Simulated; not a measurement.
# NaNbN: a trial structure relaxed, part 4 of 4

Aim: relax NaNbN from this start, KZnP type (P6_3/mmc, No. 194), and see where it ends.

DFT PBE, scalar-relativistic, plane waves, PAW.

### 5 The relaxation

Contents of input.yaml:

```yaml
crystal:
  lattice:
    - [4.2010734017, 0.0, 0.0]
    - [-2.1005367009, 3.6382362891, 0.0]
    - [0.0, 0.0, 4.9504830109]
  atoms:
    - { symbol: Na, position: [0.3333333333, 0.6666666667, 0.75] }
    - { symbol: Na, position: [0.6666666667, 0.3333333333, 0.25] }
    - { symbol: Nb, position: [0.0, 0.0, 0.0] }
    - { symbol: Nb, position: [0.0, 0.0, 0.5] }
    - { symbol: "N", position: [0.3333333333, 0.6666666667, 0.25] }
    - { symbol: "N", position: [0.6666666667, 0.3333333333, 0.75] }
basis:
  ecutwfc: 420
kpoints:
  mp_grid: { grid: [12, 12, 8] }
hamiltonian:
  xc: pbe
scf:
  occupations: { method: gaussian, width: 0.1 }
output:
  forces: true
  stress: true
  eigenvalues: true
relax:
  adjacent_minimum: "off"
  f_tol: 0.01
  max_steps: 80
  cell: { stress_tol: 0.05 }
```

Run with:

```sh
> dft run input.yaml --threads 1 --pin off --max-ram 2560MiB --backend cpu --events-out ev --progress --plain --runs-dir out
```

The program printed:

```text
Warning: RAYON_NUM_THREADS=1 ignored (pool sized by the plan → 1); use --threads N
Engine: dft, aarch64-unknown-linux-gnu
Pseudopotentials: kind: paw
Pseudopotential: Na, paw, valence charge 9, recommended cutoff 420 eV (normal), Na.paw
Pseudopotential: Nb, paw, valence charge 13, recommended cutoff 420 eV (normal), Nb.paw
Pseudopotential: N, paw, valence charge 5, recommended cutoff 420 eV (normal), N.paw
Functional definition: PBE
  parameter kappa = 0.804
  parameter beta = 0.06672455060314922
  exchange = pbe_x(kappa = kappa, mu = beta*pi^2/3)
  correlation = pbe_c(beta = beta)
Crystal: 6 atoms, lattice volume = 75.666 Å³
Basis set: ecut = 420 eV, 1463 PW (Γ), exchange–correlation on 60×60×72 points (8 copies of the dense FFT grid, shifted against one another)
Bands: 33, of which v1, the nominal top of the filled ones, is band 27 counted from 1 (26 counted from 0)
Symmetry: 24 space group operations
Space group: P63/mmc (ITA 194), of the structure as read, at distance tolerance 4.2e-5 Å
k-points: 95 of 1152
Non-local potential: Na, projectors of the file, l = 0: 3, l = 1: 2, l = 2: 1
Non-local potential: Nb, projectors of the file, l = 0: 3, l = 1: 2, l = 2: 2, l = 3: 1
Non-local potential: N, projectors of the file, l = 0: 2, l = 1: 2, l = 2: 1
PAW form: soft (Blöchl's): semilocal exchange-correlation on the pseudo side does not see the compensation charge
PAW one-centre angular grid: Na, 110 points (default); XC on 64 Gauss nodes
PAW one-centre angular grid: Nb, 590 points (default); XC on 64 Gauss nodes
PAW one-centre angular grid: N, 110 points (default); XC on 64 Gauss nodes
Initial density: superposition of atomic densities (neutral atoms: chi_scale 0, normalization atom), corrected by the library's trained network
Initial wavefunctions: pseudopotential atomic-orbital guess
Functional: x = pbe(κ = 0.804, μ = 0.2195149727645171), c = pbe(β = 0.06672455060314922)
SCF iter   1: F=—  HF=-12839.219038 eV  |F-HF|=—  |Δ(HF+E_count)|=         —  Δρ=1.42e-2  dr2=1.64e-1  ethr=1.77e-3  ⟨swp⟩=5.6  Hψ=12690  notcnv=0
preconditioner: auto → Kerker (q_TF=auto, 2.579 Å⁻¹)  [metal: Δε(μ)=0.111 eV  Ē_g=13.186 eV  σ=0.100 eV  W_gap=0.45  n_scr=22 (ndim 8)  ℏωp=24.9 eV  f_vac=0.000  D(μ)=0.73/eV (n_scr^D=2)]
SCF iter   2: F=—  HF=-12839.197402 eV  |F-HF|=—  |Δ(HF+E_count)|=   2.16e-2  Δρ=6.91e-3  dr2=3.65e-2  ethr=3.05e-4  ⟨swp⟩=1.0  Hψ=3898  notcnv=0
SCF iter   3: F=—  HF=-12839.191525 eV  |F-HF|=—  |Δ(HF+E_count)|=   5.88e-3  Δρ=1.30e-3  dr2=1.35e-3  ethr=6.76e-5  ⟨swp⟩=2.0  Hψ=3857  notcnv=0
SCF iter   4: F=—  HF=-12839.191370 eV  |F-HF|=—  |Δ(HF+E_count)|=   1.56e-4  Δρ=2.69e-4  dr2=8.21e-5  ethr=2.51e-6  ⟨swp⟩=2.0  Hψ=3863  notcnv=0
SCF iter   5: F=—  HF=-12839.191752 eV  |F-HF|=—  |Δ(HF+E_count)|=   3.83e-4  Δρ=9.40e-5  dr2=7.12e-6  ethr=1.52e-7  ⟨swp⟩=2.1  Hψ=4702  notcnv=0  defer=6
SCF iter   6: F=—  HF=-12839.191751 eV  |F-HF|=—  |Δ(HF+E_count)|=   1.12e-6  Δρ=3.52e-5  dr2=7.56e-7  ethr=1.32e-8  ⟨swp⟩=2.0  Hψ=5409  notcnv=0  defer=7
SCF iter   7: F=-12839.191751 eV  HF=-12839.191751 eV  |F-HF|=3.23e-9  |Δ(HF+E_count)|=   3.13e-7  Δρ=1.07e-5  dr2=6.62e-8  ethr=1.85e-10  ⟨swp⟩=7.5  Hψ=13158  notcnv=0
SCF 1 converged in 7 iterations: F = -12839.191751 eV  dr2 = 6.62e-8
relax step   1: F+E_penalty+E_count = -12839.19175093 eV  Δ(F+E_penalty+E_count) = +0.000e0 eV  max|allowed force component| = 9.637e-18 eV/Å  Δτ_max = 0.0000 Å  P = +0.635 GPa  Ω = 75.666 Å³  (7 SCF iters, dr2 threshold 1.00e-7 eV, accepted)
Crystal: 6 atoms, lattice volume = 76.013 Å³
Basis set: ecut = 420 eV, 1475 PW (Γ), exchange–correlation on 60×60×72 points (8 copies of the dense FFT grid, shifted against one another)
Initial density: handed on by an earlier stage of this run
Initial wavefunctions: those handed on with the density
iter 1 solved again at ethr=2.32e-7 eV; its pass at ethr=3.10e-3 eV (dr2=1.25e-4 eV) is discarded
SCF iter   1: F=—  HF=-12839.192002 eV  |F-HF|=—  |Δ(HF+E_count)|=         —  Δρ=5.44e-4  dr2=2.22e-4  ethr=2.32e-7  ⟨swp⟩=2.9  Hψ=14943  notcnv=0
eigensolver tolerance schedule calibrated: the retry pair's looser diagonalisation under-reported the residual by θ = 0.44 (0.11/decade); ethr = c·dr2/N_el runs at the constant in force after the calibration composes with the one it found (an armed cap, an earlier calibration), c = 9.0e-2
preconditioner: auto → Kerker (q_TF=auto, 2.577 Å⁻¹)  [metal: Δε(μ)=0.114 eV  Ē_g=13.056 eV  σ=0.100 eV  W_gap=0.46  n_scr=22 (ndim 8)  ℏωp=24.8 eV  f_vac=0.000  D(μ)=0.77/eV (n_scr^D=2)]
SCF iter   2: F=—  HF=-12839.192355 eV  |F-HF|=—  |Δ(HF+E_count)|=   3.54e-4  Δρ=2.87e-4  dr2=7.65e-5  ethr=2.32e-7  ⟨swp⟩=2.4  Hψ=4675  notcnv=0
SCF iter   3: F=—  HF=-12839.192332 eV  |F-HF|=—  |Δ(HF+E_count)|=   2.32e-5  Δρ=6.93e-5  dr2=6.15e-6  ethr=1.27e-7  ⟨swp⟩=2.4  Hψ=4743  notcnv=0
iter 4 did not close the SCF: its close was put off for the readings that it lacked (scf_convergence_deferred on its scf_iter line)
SCF iter   4: F=-12839.192330 eV  HF=-12839.192330 eV  |F-HF|=1.78e-7  |Δ(HF+E_count)|=   1.70e-6  Δρ=1.84e-5  dr2=3.54e-7  ethr=1.02e-8  ⟨swp⟩=2.0  Hψ=4024  notcnv=0
iter 5 did not close the SCF: its close was put off for the readings that it lacked (scf_convergence_deferred on its scf_iter line)
SCF iter   5: F=-12839.192330 eV  HF=-12839.192330 eV  |F-HF|=1.03e-8  |Δ(HF+E_count)|=   9.05e-8  Δρ=5.38e-6  dr2=2.36e-8  ethr=5.87e-10  ⟨swp⟩=2.0  Hψ=4652  notcnv=0
SCF iter   6: F=-12839.192330 eV  HF=-12839.192330 eV  |F-HF|=1.90e-9  |Δ(HF+E_count)|=   5.50e-9  Δρ=1.84e-6  dr2=1.92e-9  ethr=3.92e-11  ⟨swp⟩=1.2  Hψ=9057  notcnv=0
SCF 2 converged in 6 iterations: F = -12839.192330 eV  dr2 = 1.92e-9
relax step   2: F+E_penalty+E_count = -12839.19233025 eV  Δ(F+E_penalty+E_count) = -5.793e-4 eV  max|allowed force component| = 1.677e-17 eV/Å  Δτ_max = 0.0000 Å  P = -0.020 GPa  Ω = 76.013 Å³  energy of the carried Pulay correction = -5.625e-4 eV  (6 SCF iters, dr2 threshold 6.00e-7 eV, accepted)
Initial wavefunctions: pseudopotential atomic-orbital guess (no wavefunctions were taken with the density)
iter 1 solved again at ethr=1.54e-8 eV; its pass at ethr=3.10e-3 eV (dr2=8.32e-6 eV) is discarded
SCF iter   1: F=—  HF=-12839.192535 eV  |F-HF|=—  |Δ(HF+E_count)|=         —  Δρ=4.57e-5  dr2=9.03e-8  ethr=1.54e-8  ⟨swp⟩=3.3  Hψ=21291  notcnv=0
preconditioner: auto → Kerker (q_TF=auto, 2.577 Å⁻¹)  [metal: Δε(μ)=0.115 eV  Ē_g=13.053 eV  σ=0.100 eV  W_gap=0.46  n_scr=22 (ndim 8)  ℏωp=24.8 eV  f_vac=0.000  D(μ)=0.76/eV (n_scr^D=2)]
SCF iter   2: F=—  HF=-12839.192942 eV  |F-HF|=—  |Δ(HF+E_count)|=   4.07e-4  Δρ=2.29e-5  dr2=2.65e-8  ethr=1.67e-10  ⟨swp⟩=2.0  Hψ=5564  notcnv=0
SCF iter   3: F=—  HF=-12839.192944 eV  |F-HF|=—  |Δ(HF+E_count)|=   1.77e-6  Δρ=4.36e-6  dr2=4.04e-9  ethr=4.90e-11  ⟨swp⟩=2.0  Hψ=4148  notcnv=0
SCF iter   4: F=—  HF=-12839.192944 eV  |F-HF|=—  |Δ(HF+E_count)|=   4.10e-8  Δρ=1.47e-6  dr2=6.62e-10  ethr=7.48e-12  ⟨swp⟩=2.0  Hψ=3609  notcnv=0
iter 5 did not close the SCF: its close was put off for the readings that it lacked (scf_convergence_deferred on its scf_iter line)
SCF iter   5: F=-12839.192944 eV  HF=-12839.192944 eV  |F-HF|=5.64e-11  |Δ(HF+E_count)|=   3.22e-9  Δρ=2.52e-7  dr2=2.66e-11  ethr=1.23e-12  ⟨swp⟩=2.0  Hψ=4038  notcnv=0
SCF iter   6: F=-12839.192944 eV  HF=-12839.192944 eV  |F-HF|=3.64e-12  |Δ(HF+E_count)|=  6.18e-11  Δρ=8.31e-8  dr2=5.24e-12  ethr=1.00e-12  ⟨swp⟩=2.0  Hψ=9047  notcnv=0
SCF 3 converged in 6 iterations: F = -12839.192944 eV  dr2 = 5.24e-12
relax step   3: F+E_penalty+E_count = -12839.19294403 eV  Δ(F+E_penalty+E_count) = -6.138e-4 eV  max|allowed force component| = 2.294e-17 eV/Å  Δτ_max = 0.0000 Å  P = -0.009 GPa  Ω = 76.013 Å³  stress off target by 1.08e-2 GPa  SCF on the basis re-selected at this cell (its energy is not comparable with the rows above)  (6 SCF iters)
basis re-selected at this cell: Δ(F+E_penalty+E_count) = -6.138e-4 eV, ΔP = +0.011 GPa vs the last step (what re-selecting the basis moved, of the pressure what is left beyond the Pulay correction that the steps carried, after the strain that the cell walked since its last selection, with what the two solves' SCF thresholds leave and, on support functions, any second-order correction that the steps lacked; it is no measure of the basis error at this ecutwfc). This SCF's stress stands 1.08e-2 GPa from its target on what of the cell is left free (relax.cell.stress_tol is 5.00e-2 GPa) and its largest allowed force component is 2.29e-17 eV/Å (relax.f_tol is 1.00e-2 eV/Å): within both
SCF converged after 6 iterations
Free energy (F): -12839.192944 eV
Harris-Foulkes:  -12839.192944 eV  (|F-HF|=3.64e-12)
Internal energy: -12839.189128 eV  (E = F + TS)
E sigma→0 (E₀):  -12839.191036 eV
Entropy (-TS):   -0.003816 eV (-0.636 meV/atom)
Fermi energy:    13.324562 eV
--- Per-component energies (eV) ---
  E_band       = -476.366823
  E_kinetic    = 1285.893041
  E_local      = -3889.427534  (includes V_loc(G=0)·N_el)
  E_nonlocal   = 569.653050
  E_hartree    = 1281.994534
  E_xc         = -547.147097
  E_vxc        = -676.286132  (∫ρ·V_xc dr)
  E_paw        = -6926.727994  (= ΣΔE_a)
  E_vpaw       = -330.188416  (= ΣTr[D̂ρ^β])
  E_aug_tail   = 0.000129  (compensation charges beyond the density's cutoff)
  E_ewald      = -4613.427257
  E_smearing   = -0.003816  (= −TS)
  E_closure    = 0.000000  (closes the sum)
  Σ components = -12839.192944   (vs F -12839.192944, Δ=0.00e0)
--- Forces (eV/Å), atoms counted from 1 ---
  atom   1  Na     0.00000000     0.00000000     0.00000000
  atom   2  Na    -0.00000000    -0.00000000    -0.00000000
  atom   3  Nb    -0.00000000     0.00000000     0.00000000
  atom   4  Nb    -0.00000000    -0.00000000    -0.00000000
  atom   5  N      0.00000000     0.00000000    -0.00000000
  atom   6  N     -0.00000000     0.00000000     0.00000000
  max |Σ_I F_I| component: 1.16e-18 eV/Å
--- Stress (GPa, compression-positive) ---
       -0.010787       0.000000      -0.000000
        0.000000      -0.010787       0.000000
       -0.000000       0.000000      -0.005593
  P = ⅓ Tr σ = -0.0091 GPa (-0.091 kbar)
--- Band table (eV; the first three rows and the last of 95) ---
  k-point 0: bands = ["-42.2060", "-41.7534", "-38.5257", "-38.5237", "-19.3800", "-18.3691", "-18.3691", "-17.9877", "-17.9877", "-16.6286", "-10.5459", "-10.5459", "-10.5104", "-10.4861", "-10.4861", "-10.4264", "-0.7408", "0.3024", "8.6696", "8.6696", "8.9200", "9.8526", "11.0574", "11.0574", "11.2687", "11.2687", "12.0680", "13.4874", "13.4874", "13.7442", "16.3261", "16.3261", "17.2223"]
  k-point 1: bands = ["-42.1895", "-41.7715", "-38.5256", "-38.5238", "-19.2866", "-18.3551", "-18.3551", "-18.0027", "-18.0027", "-16.7480", "-10.5435", "-10.5435", "-10.5083", "-10.4882", "-10.4882", "-10.4308", "-0.6961", "0.2686", "8.7427", "8.7427", "8.9667", "10.1315", "11.0855", "11.0855", "11.1721", "11.1721", "11.7219", "13.6094", "13.6094", "14.1318", "16.2835", "16.2835", "16.7638"]
  k-point 2: bands = ["-42.1424", "-41.8226", "-38.5253", "-38.5239", "-19.0166", "-18.3151", "-18.3151", "-18.0454", "-18.0454", "-17.0798", "-10.5368", "-10.5368", "-10.5018", "-10.4945", "-10.4945", "-10.4427", "-0.5709", "0.1691", "8.9530", "8.9530", "9.1166", "10.6632", "10.6632", "10.7494", "11.2904", "11.5141", "11.5141", "13.7577", "13.7577", "14.8796", "15.9796", "15.9796", "16.1560"]
  k-point 94: bands = ["-41.9822", "-41.9822", "-38.5269", "-38.5269", "-18.2134", "-18.2134", "-18.1937", "-18.1937", "-18.0923", "-18.0923", "-10.5325", "-10.5325", "-10.5181", "-10.5181", "-10.4545", "-10.4545", "0.0163", "0.0163", "8.9609", "8.9609", "9.8935", "9.8935", "10.4477", "10.4477", "13.1121", "13.1121", "13.7799", "13.7799", "13.9151", "13.9151", "14.3407", "14.3407", "15.9070"]
--- Relaxed structure (2 steps of the walk, 2 accepted, 1 SCFs on fresh bases) ---
  F+E_penalty+E_count = -12839.19294403 eV   max|allowed force component| = 2.294e-17 eV/Å   (the final SCF, on the basis selected at the relaxed cell)
  cell:  # Å, volume = 76.0130 Å³
    - [4.203303618202099, 2.8882666348991086e-11, 3.1528174564956227e-19]
    - [-2.1016518091260634, 3.640167713167624, -1.5764087282665738e-19]
    - [3.715233646809377e-19, -3.7569656807152743e-35, 4.967933266511935]
  atoms:
    - { symbol: Na, position: [0.33333333333333326, 0.6666666666666665, 0.75] }
    - { symbol: Na, position: [0.6666666666666666, 0.33333333333333326, 0.25] }
    - { symbol: Nb, position: [-8.058434074470873e-36, -3.7128590790918707e-35, -7.564643232806774e-36] }
    - { symbol: Nb, position: [-1.2037062152420224e-35, 1.1395904104231299e-35, 0.5] }
    - { symbol: N, position: [0.33333333333333326, 0.6666666666666665, 0.25] }
    - { symbol: N, position: [0.6666666666666666, 0.33333333333333326, 0.75] }
```

Wall time 39 s (1 thread of Arm Neoverse V1, shared host); peak memory 0.47 GiB.

The steps of the relaxation:

| step | E - E(step 1) (eV/cell) | largest force component (eV/Å) | pressure (GPa) | volume (Å³) |
| --- | --- | --- | --- | --- |
| 1 | 0.0000 | 0.0000 | 0.64 | 75.67 |
| 2 | -0.0006 | 0.0000 | -0.02 | 76.01 |
| 3 | -0.0012 | 0.0000 | -0.01 | 76.01 |

Step 1 is the start. Step 3 repeats the geometry before it on a plane-wave basis chosen anew for that cell, so its energy need not be comparable with the rows above.

|  | before | after | change |
| --- | --- | --- | --- |
| a (Å) | 4.201 | 4.203 | +0.1 % |
| b (Å) | 4.201 | 4.203 | +0.1 % |
| c (Å) | 4.950 | 4.968 | +0.4 % |
| volume (Å³/atom) | 12.61 | 12.67 | +0.5 % |
| shortest distance (Å) | 2.425 | 2.427 | +0.1 % |
| space group (0.01 Å) | P6_3/mmc | P6_3/mmc | same |

Forces and stress were held to the start's 24 operations: a distortion of lower symmetry was not tested.

### 6 Results

What follows sums up all 4 parts. Changes of volume or cell count from the first structure of part 1.

Formation energies count from the elements, computed with the same settings in runs not shown here.

```
                          quantity                                                                       value
                              cell  a = 4.203 Å, b = 4.203 Å, c = 4.968 Å, α = 90.00°, β = 90.00°, γ = 120.00°
                       space group                                                          P6_3/mmc (No. 194)
                            volume                                                               12.67 Å³/atom
                   gap on the mesh                                                                none (metal)
formation energy from the elements                                                              +1.039 eV/atom
```

What this shows: The space group stayed P6_3/mmc, and from the first guess the volume went from 15.27 to 12.67 Å³/atom. The formation energy of +1.04 eV/atom is positive, so the elements lie lower than this structure; another structure of the compound can lie lower.
